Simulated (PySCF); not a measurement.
# C₄H₄BrPS: excited states, first hyperpolarisability

What do calculations give for the excited states, first hyperpolarisability of C₄H₄BrPS (`Cc1pcc(Br)s1`)?

Computed with PySCF 2.14.0 and routines of our own; the level stands in each step. Atoms count from 0.

## (1) The starting structure

11 atoms, charge 0, multiplicity 1; geometry from: GFN2-xTB.

## (2) Excited states: TDA B3LYP/def2-SVP

What the job is given:

```
{"job": {"kind": "states", "xc": "B3LYP", "basis": "def2-SVP", "tda": true, "soc": true, "nstates": 8, "ntriplets": 5, "nquad": 4}, "charge": 0, "multiplicity": 1}
C     -2.112499    -0.068521     0.147596
C     -0.626365    -0.114206     0.030632
P      0.286814    -1.545548    -0.214964
C      1.834213    -0.692768    -0.225248
C      1.790388     0.646635    -0.056196
Br     3.304407     1.784732    -0.030226
S      0.240560     1.379102     0.150638
H     -2.519048    -1.072273     0.046242
H     -2.414587     0.336379     1.113939
H     -2.545454     0.564762    -0.627463
H      2.766995    -1.215624    -0.360914
```

Method: TDA B3LYP/def2-SVP excited states, vertical, gas phase, spin-orbit mean-field couplings.

Started as:

```
OMP_NUM_THREADS=1 python excited_run.py task.json out
```

This one command runs all jobs of the session in turn.

The log of the run:

```text
coarse grid: 50672 points
cycle   1  E = -3467.8773133838  dE = -2.620e-02  |g| = 3.797e-01  |ddm| = 4.052e+00
cycle   2  E = -3467.8164580390  dE =  6.086e-02  |g| = 6.012e-01  |ddm| = 9.943e-01
cycle   3  E = -3467.9110543439  dE = -9.460e-02  |g| = 1.170e-01  |ddm| = 7.249e-01
cycle   4  E = -3467.9144595894  dE = -3.405e-03  |g| = 4.035e-02  |ddm| = 1.702e-01
cycle   5  E = -3467.9148109481  dE = -3.514e-04  |g| = 1.880e-02  |ddm| = 6.541e-02
cycle   6  E = -3467.9149092503  dE = -9.830e-05  |g| = 6.321e-03  |ddm| = 2.967e-02
cycle   7  E = -3467.9149199852  dE = -1.073e-05  |g| = 2.359e-03  |ddm| = 1.010e-02
cycle   8  E = -3467.9149214781  dE = -1.493e-06  |g| = 3.765e-04  |ddm| = 2.856e-03
final grid: 103072 points
cycle   9  E = -3467.9148923293  dE =  4.958e-08  |g| = 6.383e-04  |ddm| = 1.805e-03
cycle  10  E = -3467.9148920148  dE =  3.146e-07  |g| = 1.243e-03  |ddm| = 2.037e-03
cycle  11  E = -3467.9148924315  dE = -4.167e-07  |g| = 1.665e-04  |ddm| = 1.394e-03
cycle  12  E = -3467.9148924396  dE = -8.087e-09  |g| = 3.075e-05  |ddm| = 2.224e-04
cycle  13  E = -3467.9148924398  dE = -2.647e-10  |g| = 4.435e-06  |ddm| = 4.077e-05
converged SCF energy = -3467.9148924398

Singlet excitations
state   eV       nm        f     d(h-e)  d(exc)  Lambda  PR(NTO)  |dmu|/D   mu/D   main configurations
  1   4.8566   255.3   0.15710   1.370   3.401   0.804   1.128    3.240    2.532   H->L 0.82, H-1->L 0.09
  2   5.1104   242.6   0.00085   1.681   3.494   0.532   1.068    4.300    5.238   H->L+1 0.94
  3   5.1627   240.2   0.03836   0.079   3.030   0.699   1.876    0.123    1.182   H-1->L 0.57, H->L+2 0.33
  4   5.2369   236.8   0.00486   0.902   3.211   0.531   1.072    1.577    0.969   H-2->L 0.95
  5   5.4274   228.4   0.00171   0.693   3.160   0.497   1.018                     H->L+3 0.97
  6   5.9205   209.4   0.00006   1.269   3.409   0.395   1.262                     H-1->L+1 0.87, H-3->L 0.11
  7   5.9349   208.9   0.00055   2.116   3.873   0.381   1.258                     H-3->L 0.86, H-1->L+1 0.11
  8   6.1707   200.9   0.14600   0.364   3.216   0.652   2.356                     H->L+2 0.42, H-2->L+1 0.20, H-1->L 0.16

Triplet excitations (Tamm-Dancoff)
state   eV     d(h-e)  d(exc)  Lambda  PR(NTO)   main configurations
  1   2.9306   0.252   2.766   0.828   1.030   H->L 0.95
  2   4.1180   0.499   2.754   0.692   1.217   H-1->L 0.84, H->L+2 0.10
  3   4.5594   0.894   2.856   0.518   1.083   H-2->L 0.84
  4   4.6254   0.685   2.831   0.708   1.409   H->L+2 0.76, H-1->L 0.12
  5   4.6435   1.358   3.289   0.529   1.065   H->L+1 0.90
S1 - T1 = 1.9260 eV

Spin-orbit couplings |<S|Hso|T>| (cm-1)
             T1       T2       T3       T4       T5
S0        2.146    4.775  161.193   21.899  605.385
S1        0.165    0.613  133.038    2.815   82.123
S2       97.115   52.874    2.470   99.871    4.785
S3        0.815    0.572   26.768    2.587   60.020
S4      109.347   85.231   15.181   58.671    4.423
S5       35.211   18.258    1.574   21.123   24.389
S6      101.891  132.860   42.829   29.124    7.119
S7      276.174  205.957  109.507   63.674   26.642
S8        1.282    1.950   72.512    6.253  150.988
T1 sublevels (cm-1): 0.000 3.984 4.083   radiative rates (1/s): 7.35 180 0.192
```

Run time: 15 s. Hardware: 1 thread of Intel Xeon 6975P-C, shared host; peak memory 0.67 GiB.

In short:

| quantity | value |
| --- | --- |
| S1 less T1 | 1.93 eV |

## (3) First hyperpolarisability: quadratic response PBE0/aug-cc-pVDZ

Settings changed since step 2:

```diff
@@ -1,2 +1,2 @@
-{"job": {"kind": "states", "xc": "B3LYP", "basis": "def2-SVP", "tda": true, "soc": true, "nstates": 8, "ntriplets": 5, "nquad": 4}, "charge": 0, "multiplicity": 1}
+{"job": {"kind": "beta", "xc": "PBE0", "basis": "aug-cc-pVDZ", "wavelengths": [1064]}, "charge": 0, "multiplicity": 1}
 C     -2.112499    -0.068521     0.147596
```

With the program's defaults for keys left out, this is: quadratic response PBE0/aug-cc-pVDZ first hyperpolarisability, Taylor convention, gas phase.

The log of the run:

```text
coarse grid: 50672 points
cycle   1  E = -3467.7352354267  dE =  1.327e-01  |g| = 3.393e-01  |ddm| = 9.193e+00
cycle   2  E = -3467.6923708175  dE =  4.286e-02  |g| = 5.242e-01  |ddm| = 1.925e+00
cycle   3  E = -3467.7640214225  dE = -7.165e-02  |g| = 9.623e-02  |ddm| = 1.073e+00
cycle   4  E = -3467.7664998522  dE = -2.478e-03  |g| = 3.093e-02  |ddm| = 2.463e-01
cycle   5  E = -3467.7666974065  dE = -1.976e-04  |g| = 1.578e-02  |ddm| = 1.086e-01
cycle   6  E = -3467.7667685288  dE = -7.112e-05  |g| = 4.287e-03  |ddm| = 3.872e-02
cycle   7  E = -3467.7667734206  dE = -4.892e-06  |g| = 1.691e-03  |ddm| = 1.172e-02
final grid: 103072 points
cycle   8  E = -3467.7667725699  dE =  2.488e-06  |g| = 3.334e-03  |ddm| = 1.466e-02
cycle   9  E = -3467.7667605794  dE =  1.199e-05  |g| = 7.131e-03  |ddm| = 1.956e-02
cycle  10  E = -3467.7667758344  dE = -1.526e-05  |g| = 5.088e-04  |ddm| = 1.351e-02
cycle  11  E = -3467.7667759093  dE = -7.484e-08  |g| = 6.753e-05  |ddm| = 1.169e-03
cycle  12  E = -3467.7667759104  dE = -1.178e-09  |g| = 1.691e-05  |ddm| = 1.547e-04
cycle  13  E = -3467.7667759105  dE = -5.821e-11  |g| = 3.450e-06  |ddm| = 3.713e-05
converged SCF energy = -3467.7667759105

Lowest singlets (eV, f): 4.4836 0.1065  4.9159 0.0000  5.0192 0.0290

First hyperpolarisability (au)
process     nm      |vector|   parallel      HRS      DR
static         -      246.82      10.44      98.28   5.769
shg       1064.0      315.04       0.56     125.39   5.446
eope      1064.0      266.58       8.22          -       -
```

Run time: 26 s. Hardware: 1 thread of Intel Xeon 6975P-C, shared host; peak memory 0.84 GiB.

## (4) Outcome

| quantity | value |
| --- | --- |
| S1 less T1 (step 2, TDA B3LYP/def2-SVP) | 1.93 eV |
| β vector (step 3, quadratic response PBE0/aug-cc-pVDZ) | static 247, SHG 1064.0 nm 315 au |

**Reading.** Scalar relativity is left out for the heavy atoms. In step 2, the number of triplets below S1 is at least 5, and the largest singlet-triplet spin-orbit coupling is S0–T5, 605.38 cm⁻¹. Steps that list no spin-orbit terms leave them out, which matters at and beside the heavy atoms. β grows from 247 au (static) to 315 au for doubling at 1064.0 nm: normal dispersion, which grows as twice the photon energy moves toward the bright states.
